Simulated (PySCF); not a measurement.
# Solver options tried on CaBi (quartet), part 2 of 2

PySCF 2.14.0; each run moves one setting of the base script, with the edits that it forces. Earlier steps stand in the parts before.

### 6 Smearing width 0.005 hartree

Variant 4 changes smearing width: none → 0.005 hartree.

The input, input.py:

```python
from pyscf import gto, scf

mol = gto.M(
    atom='Ca 0 0 0; Bi 0 0 2.897',
    basis='def2-svpd',
    ecp={'Bi': 'def2-svpd'},
    charge=0,
    spin=3,
    verbose=4,
)
mf = scf.UHF(mol)
mf = scf.addons.smearing_(mf, sigma=0.005, method='fermi')
mf.kernel()
mf.dip_moment()
print('orbital energies (hartree):', [e[max(0, n-3):n+3].round(4) for e, n in zip(mf.mo_energy, mol.nelec)])
```

Run with:

```console
OMP_NUM_THREADS=1 python input.py
```

Output:

```text
PySCF version 2.14.0

[INPUT] verbose = 4
[INPUT] num. atoms = 2
[INPUT] num. electrons = 43
[INPUT] charge = 0
[INPUT] spin (= nelec alpha-beta = 2S) = 3
[INPUT] symmetry False subgroup None
[INPUT] Mole.unit = angstrom
[INPUT] Symbol           X                Y                Z      unit          X                Y                Z       unit  Magmom
[INPUT]  1 Ca     0.000000000000   0.000000000000   0.000000000000 AA    0.000000000000   0.000000000000   0.000000000000 Bohr   0.0
[INPUT]  2 Bi     0.000000000000   0.000000000000   2.897000000000 AA    0.000000000000   0.000000000000   5.474536582865 Bohr   0.0

nuclear repulsion = 84.0253769496721
number of shells = 23
number of NR pGTOs = 131
number of NR cGTOs = 59
basis = def2-svpd
ecp = {'Bi': 'def2-svpd'}

******** <class 'pyscf.scf.smearing.SmearingUHF'> ********
method = SmearingUHF
initial guess = minao
damping factor = 0
level_shift factor = 0
DIIS = <class 'pyscf.scf.diis.CDIIS'>
diis_start_cycle = 1
diis_space = 8
diis_damp = 0
SCF conv_tol = 1e-09
SCF conv_tol_grad = None
SCF max_cycles = 50
direct_scf = True
direct_scf_tol = 1e-13
number electrons alpha = 23  beta = 20
Set gradient conv threshold to 3.16228e-05
init E= -863.052581083307
    sigma = 0.005  Optimized mu = -0.76939633962  entropy = 2.25101623619
    Total E(T) = -889.136402948891  Free energy = -889.147658030072  E0 = -889.142030489481
cycle= 1 E= -889.136402948891  delta_E= -26.1  |g|= 2.27  |ddm|=  9.1
    sigma = 0.005  Optimized mu = -0.036207774318  entropy = 2.46091479103
    Total E(T) = -887.771376044876  Free energy = -887.783680618831  E0 = -887.777528331854
cycle= 2 E= -887.771376044876  delta_E= 1.37  |g|= 2.34  |ddm|= 4.22
    sigma = 0.005  Optimized mu = -0.233602029075  entropy = 2.2493595428
    Total E(T) = -889.904560440715  Free energy = -889.915807238429  E0 = -889.910183839572
cycle= 3 E= -889.904560440715  delta_E= -2.13  |g|= 0.98  |ddm|= 2.54
    sigma = 0.005  Optimized mu = -0.120007020139  entropy = 2.25018114008
    Total E(T) = -890.103142322701  Free energy = -890.114393228402  E0 = -890.108767775551
cycle= 4 E= -890.103142322701  delta_E= -0.199  |g|= 0.139  |ddm|= 0.981
    sigma = 0.005  Optimized mu = -0.128627280373  entropy = 2.24934192275
    Total E(T) = -890.117270828096  Free energy = -890.12851753771  E0 = -890.122894182903
cycle= 5 E= -890.117270828096  delta_E= -0.0141  |g|= 0.0568  |ddm|= 0.392
    sigma = 0.005  Optimized mu = -0.141255326746  entropy = 2.24934085617
    Total E(T) = -890.11791060926  Free energy = -890.129157313541  E0 = -890.1235339614
cycle= 6 E= -890.11791060926  delta_E= -0.00064  |g|= 0.0344  |ddm|= 0.0691
    sigma = 0.005  Optimized mu = -0.145520670541  entropy = 2.2493409212
    Total E(T) = -890.11829209679  Free energy = -890.129538801396  E0 = -890.123915449093
cycle= 7 E= -890.11829209679  delta_E= -0.000381  |g|= 0.00528  |ddm|= 0.041
    sigma = 0.005  Optimized mu = -0.147182241554  entropy = 2.24934097482
    Total E(T) = -890.118397917956  Free energy = -890.12964462283  E0 = -890.124021270393
cycle= 8 E= -890.118397917956  delta_E= -0.000106  |g|= 0.0026  |ddm|= 0.0292
    sigma = 0.005  Optimized mu = -0.147508905806  entropy = 2.2493410622
    Total E(T) = -890.11844321505  Free energy = -890.129689920361  E0 = -890.124066567705
cycle= 9 E= -890.11844321505  delta_E= -4.53e-05  |g|= 0.00117  |ddm|= 0.0285
    sigma = 0.005  Optimized mu = -0.147933518622  entropy = 2.2493411126
    Total E(T) = -890.118448189517  Free energy = -890.12969489508  E0 = -890.124071542298
cycle= 10 E= -890.118448189517  delta_E= -4.97e-06  |g|= 0.000675  |ddm|= 0.0101
    sigma = 0.005  Optimized mu = -0.148164227296  entropy = 2.24934096423
    Total E(T) = -890.118448493587  Free energy = -890.129695198408  E0 = -890.124071845998
cycle= 11 E= -890.118448493587  delta_E= -3.04e-07  |g|= 6.64e-05  |ddm|= 0.00201
    sigma = 0.005  Optimized mu = -0.148155614097  entropy = 2.24933070296
    Total E(T) = -890.118448889908  Free energy = -890.129695543423  E0 = -890.124072216665
cycle= 12 E= -890.118448889908  delta_E= -3.96e-07  |g|= 0.000122  |ddm|= 0.00108
    sigma = 0.005  Optimized mu = -0.148150286301  entropy = 2.24932259777
    Total E(T) = -890.11844919658  Free energy = -890.129695809568  E0 = -890.124072503074
cycle= 13 E= -890.11844919658  delta_E= -3.07e-07  |g|= 0.00016  |ddm|= 0.000394
    sigma = 0.005  Optimized mu = -0.148153340605  entropy = 2.24934111823
    Total E(T) = -890.118448497342  Free energy = -890.129695202933  E0 = -890.124071850138
cycle= 14 E= -890.118448497342  delta_E= 6.99e-07  |g|= 7.62e-06  |ddm|= 0.00155
    sigma = 0.005  Optimized mu = -0.148152989442  entropy = 2.24934112924
    Total E(T) = -890.118448496999  Free energy = -890.129695202646  E0 = -890.124071849823
cycle= 15 E= -890.118448496999  delta_E= 3.43e-10  |g|= 1.64e-06  |ddm|= 5.2e-05
    sigma = 0.005  Optimized mu = -0.148153173285  entropy = 2.2493411143
    Total E(T) = -890.118448497568  Free energy = -890.12969520314  E0 = -890.124071850354
Extra cycle  E= -890.118448497568  delta_E= -5.69e-10  |g|= 4.59e-06  |ddm|= 3.96e-05
converged SCF energy = -890.118448497568  <S^2> = -2.1316282e-14  2S+1 = 1
Dipole moment(X, Y, Z, Debye): -0.00000,  0.00000, -9.28506
orbital energies (hartree): [array([-0.1536, -0.1536, -0.0362,  0.0237,  0.0237,  0.0399]), array([-1.2521, -0.6426, -0.2382, -0.1536, -0.1536, -0.0362])]
```

It took 1.2 s on 1 thread of Arm Neoverse V2, shared host.

Result: E(SCF) = -890.118448 Eh, 15 cycles, ⟨S²⟩ = 0.000, μ = 9.29 D.

Smearing with one chemical potential does not keep the typed spin. The energy is that at the smeared occupations, without the entropy term. Smearing with one chemical potential need not keep the typed spin, and ⟨S²⟩ has no meaning at fractional occupations. Both spins end with the same levels: the smearing has lost the typed open shell.

### 7 Cycle limit 200

Variant 5 changes cycle limit: 50 → 200.

The input, input.py:

```python
from pyscf import gto, scf

mol = gto.M(
    atom='Ca 0 0 0; Bi 0 0 2.897',
    basis='def2-svpd',
    ecp={'Bi': 'def2-svpd'},
    charge=0,
    spin=3,
    verbose=4,
)
mf = scf.UHF(mol)
mf.max_cycle = 200
mf.kernel()
mf.dip_moment()
print('orbital energies (hartree):', [e[max(0, n-3):n+3].round(4) for e, n in zip(mf.mo_energy, mol.nelec)])
```

Run with:

```console
OMP_NUM_THREADS=1 python input.py
```

Output:

```text
PySCF version 2.14.0

[INPUT] verbose = 4
[INPUT] num. atoms = 2
[INPUT] num. electrons = 43
[INPUT] charge = 0
[INPUT] spin (= nelec alpha-beta = 2S) = 3
[INPUT] symmetry False subgroup None
[INPUT] Mole.unit = angstrom
[INPUT] Symbol           X                Y                Z      unit          X                Y                Z       unit  Magmom
[INPUT]  1 Ca     0.000000000000   0.000000000000   0.000000000000 AA    0.000000000000   0.000000000000   0.000000000000 Bohr   0.0
[INPUT]  2 Bi     0.000000000000   0.000000000000   2.897000000000 AA    0.000000000000   0.000000000000   5.474536582865 Bohr   0.0

nuclear repulsion = 84.0253769496721
number of shells = 23
number of NR pGTOs = 131
number of NR cGTOs = 59
basis = def2-svpd
ecp = {'Bi': 'def2-svpd'}

******** <class 'pyscf.scf.uhf.UHF'> ********
method = UHF
initial guess = minao
damping factor = 0
level_shift factor = 0
DIIS = <class 'pyscf.scf.diis.CDIIS'>
diis_start_cycle = 1
diis_space = 8
diis_damp = 0
SCF conv_tol = 1e-09
SCF conv_tol_grad = None
SCF max_cycles = 200
direct_scf = True
direct_scf_tol = 1e-13
number electrons alpha = 23  beta = 20
Set gradient conv threshold to 3.16228e-05
init E= -863.052581083307
[... the frontier-level lines of each cycle are left out ...]

cycle= 1 E= -889.585100748564  delta_E= -26.5  |g|= 1.07  |ddm|= 9.18
cycle= 2 E= -890.019648825593  delta_E= -0.435  |g|= 0.586  |ddm|= 3.97
cycle= 3 E= -890.236500098218  delta_E= -0.217  |g|= 0.0783  |ddm|=  1.3
cycle= 4 E= -890.247336481738  delta_E= -0.0108  |g|= 0.0268  |ddm|= 0.341
cycle= 5 E= -890.251095903625  delta_E= -0.00376  |g|= 0.015  |ddm|= 0.197
cycle= 6 E= -890.252898211823  delta_E= -0.0018  |g|= 0.00863  |ddm|= 0.133
cycle= 7 E= -890.253626225159  delta_E= -0.000728  |g|= 0.00416  |ddm|= 0.103
cycle= 8 E= -890.253802153446  delta_E= -0.000176  |g|= 0.00156  |ddm|= 0.0611
cycle= 9 E= -890.253817741553  delta_E= -1.56e-05  |g|= 0.000381  |ddm|= 0.0181
cycle= 10 E= -890.253818392527  delta_E= -6.51e-07  |g|= 0.000126  |ddm|= 0.00417
cycle= 11 E= -890.253818463626  delta_E= -7.11e-08  |g|= 4.13e-05  |ddm|= 0.00138
cycle= 12 E= -890.253818470785  delta_E= -7.16e-09  |g|= 1.71e-05  |ddm|= 0.000394
cycle= 13 E= -890.253818472121  delta_E= -1.34e-09  |g|= 7.51e-06  |ddm|= 0.000177
cycle= 14 E= -890.253818472421  delta_E= -3e-10  |g|= 4.55e-06  |ddm|= 4.97e-05
Extra cycle  E= -890.253818472503  delta_E= -8.19e-11  |g|= 3.12e-06  |ddm|= 2.03e-05
converged SCF energy = -890.253818472503  <S^2> = 3.7615906  2S+1 = 4.0057911
Dipole moment(X, Y, Z, Debye):  0.00000, -0.00000, -2.81104
orbital energies (hartree): [array([-0.2929, -0.2929, -0.2027,  0.0126,  0.0126,  0.0297]), array([-1.2633, -0.603 , -0.2452,  0.0034,  0.0116,  0.0116])]
```

It took 1.1 s on 1 thread of Arm Neoverse V2, shared host.

Outcome: E(SCF) = -890.253818 Eh (no change), 14 cycles, ⟨S²⟩ = 3.762, μ = 2.81 D.

### 8 Damping 0.95

Variant 6 changes damping: none → 0.95.

The input, input.py:

```python
from pyscf import gto, scf

mol = gto.M(
    atom='Ca 0 0 0; Bi 0 0 2.897',
    basis='def2-svpd',
    ecp={'Bi': 'def2-svpd'},
    charge=0,
    spin=3,
    verbose=4,
)
mf = scf.UHF(mol)
mf.damp = 0.95
mf.diis_start_cycle = 8
mf.kernel()
mf.dip_moment()
print('orbital energies (hartree):', [e[max(0, n-3):n+3].round(4) for e, n in zip(mf.mo_energy, mol.nelec)])
```

Run with:

```console
OMP_NUM_THREADS=1 python input.py
```

Output:

```text
PySCF version 2.14.0

[INPUT] verbose = 4
[INPUT] num. atoms = 2
[INPUT] num. electrons = 43
[INPUT] charge = 0
[INPUT] spin (= nelec alpha-beta = 2S) = 3
[INPUT] symmetry False subgroup None
[INPUT] Mole.unit = angstrom
[INPUT] Symbol           X                Y                Z      unit          X                Y                Z       unit  Magmom
[INPUT]  1 Ca     0.000000000000   0.000000000000   0.000000000000 AA    0.000000000000   0.000000000000   0.000000000000 Bohr   0.0
[INPUT]  2 Bi     0.000000000000   0.000000000000   2.897000000000 AA    0.000000000000   0.000000000000   5.474536582865 Bohr   0.0

nuclear repulsion = 84.0253769496721
number of shells = 23
number of NR pGTOs = 131
number of NR cGTOs = 59
basis = def2-svpd
ecp = {'Bi': 'def2-svpd'}

******** <class 'pyscf.scf.uhf.UHF'> ********
method = UHF
initial guess = minao
damping factor = 0.95
level_shift factor = 0
DIIS = <class 'pyscf.scf.diis.CDIIS'>
diis_start_cycle = 8
diis_space = 8
diis_damp = 0
SCF conv_tol = 1e-09
SCF conv_tol_grad = None
SCF max_cycles = 50
direct_scf = True
direct_scf_tol = 1e-13
number electrons alpha = 23  beta = 20
Set gradient conv threshold to 3.16228e-05
init E= -863.052581083307
[... the frontier-level lines of each cycle are left out ...]

cycle= 1 E= -889.585100748564  delta_E= -26.5  |g|= 1.07  |ddm|= 9.18

cycle= 2 E= -889.652900899776  delta_E= -0.0678  |g|= 1.01  |ddm|= 0.317

cycle= 3 E= -889.714385303229  delta_E= -0.0615  |g|= 0.965  |ddm|= 0.276

cycle= 4 E= -889.770114083394  delta_E= -0.0557  |g|= 0.918  |ddm|= 0.243

cycle= 5 E= -889.820584488434  delta_E= -0.0505  |g|= 0.872  |ddm|= 0.216

cycle= 6 E= -889.866241885425  delta_E= -0.0457  |g|= 0.828  |ddm|= 0.193

cycle= 7 E= -889.90748959136  delta_E= -0.0412  |g|= 0.785  |ddm|= 0.174
cycle= 8 E= -890.194082062519  delta_E= -0.287  |g|= 0.348  |ddm|= 2.54
cycle= 9 E= -890.242972232117  delta_E= -0.0489  |g|= 0.129  |ddm|= 0.92
cycle= 10 E= -890.251348004905  delta_E= -0.00838  |g|= 0.016  |ddm|= 0.27
cycle= 11 E= -890.252918881817  delta_E= -0.00157  |g|= 0.00832  |ddm|= 0.13
cycle= 12 E= -890.25355720575  delta_E= -0.000638  |g|= 0.00478  |ddm|= 0.0772
cycle= 13 E= -890.253785150492  delta_E= -0.000228  |g|= 0.00192  |ddm|= 0.0618
cycle= 14 E= -890.253816321101  delta_E= -3.12e-05  |g|= 0.000642  |ddm|= 0.0267
cycle= 15 E= -890.253818343591  delta_E= -2.02e-06  |g|= 0.000176  |ddm|= 0.00629
cycle= 16 E= -890.253818449251  delta_E= -1.06e-07  |g|= 6.35e-05  |ddm|= 0.0017
cycle= 17 E= -890.25381846791  delta_E= -1.87e-08  |g|= 2.45e-05  |ddm|= 0.000666
cycle= 18 E= -890.25381847153  delta_E= -3.62e-09  |g|= 1.11e-05  |ddm|= 0.000235
cycle= 19 E= -890.253818472388  delta_E= -8.58e-10  |g|= 4.96e-06  |ddm|= 0.000122
Extra cycle  E= -890.253818472485  delta_E= -9.75e-11  |g|= 3.45e-06  |ddm|= 2.38e-05
converged SCF energy = -890.253818472485  <S^2> = 3.7615908  2S+1 = 4.0057912
Dipole moment(X, Y, Z, Debye): -0.00000, -0.00000, -2.81101
orbital energies (hartree): [array([-0.2929, -0.2929, -0.2027,  0.0126,  0.0126,  0.0297]), array([-1.2634, -0.603 , -0.2452,  0.0034,  0.0116,  0.0116])]
```

It took 1.2 s on 1 thread of Arm Neoverse V2, shared host.

Outcome: E(SCF) = -890.253818 Eh (no change), 19 cycles, ⟨S²⟩ = 3.762, μ = 2.81 D.

The script also starts DIIS later, which adds to the count of cycles.

### 9 Side by side

The summary covers parts 1 to 2.

```csv
run,E(SCF) (hartree),from base (eV),cycles,"gap, α spin (eV)",SCF dipole (D)
base,-890.253818,0,14,5.86,2.81
second-order solver on,-890.253818,0.0000,4 macro,5.86,2.81
damping 0.8,-890.253818,0.0000,18,5.86,2.81
point-group symmetry on,-890.253818,0.0000,14,5.86,2.81
smearing width 0.005 hartree,-890.118448,not comparable,15,n/a,9.29
cycle limit 200,-890.253818,0.0000,14,5.86,2.81
damping 0.95,-890.253818,0.0000,19,5.86,2.81
```

Wall time on 1 thread of Arm Neoverse V2, shared host, start-up included: base 1.2 s; second-order solver on 1.8 s; damping 0.8 1.2 s; point-group symmetry on 1.1 s; smearing width 0.005 hartree 1.2 s; cycle limit 200 1.1 s; damping 0.95 1.2 s.

Distance from each run's final energy (log10 hartree) by cycle:

```csv
run,cycle 1,cycle 2,cycle 3,cycle 5,cycle 8,cycle 12
base,-0.2,-0.6,-1.8,-2.6,-4.8,-8.8
second-order solver on,-1.4,-3.1,< -11,done,done,done
damping 0.8,-0.2,-0.4,-0.6,-1.1,-2.3,-4.9
point-group symmetry on,-0.2,-0.6,-1.8,-2.6,-4.8,-8.8
smearing width 0.005 hartree,0.0,0.4,-0.7,-2.9,-4.3,-6.4
cycle limit 200,-0.2,-0.6,-1.8,-2.6,-4.8,-8.8
damping 0.95,-0.2,-0.2,-0.3,-0.4,-1.2,-3.6
```

The SCF energy stays the same, to the digits that matter, with second-order solver on or damping 0.8 or point-group symmetry on or cycle limit 200 or damping 0.95. The base needs 14 cycles and the run with damping 0.95 needs 19.
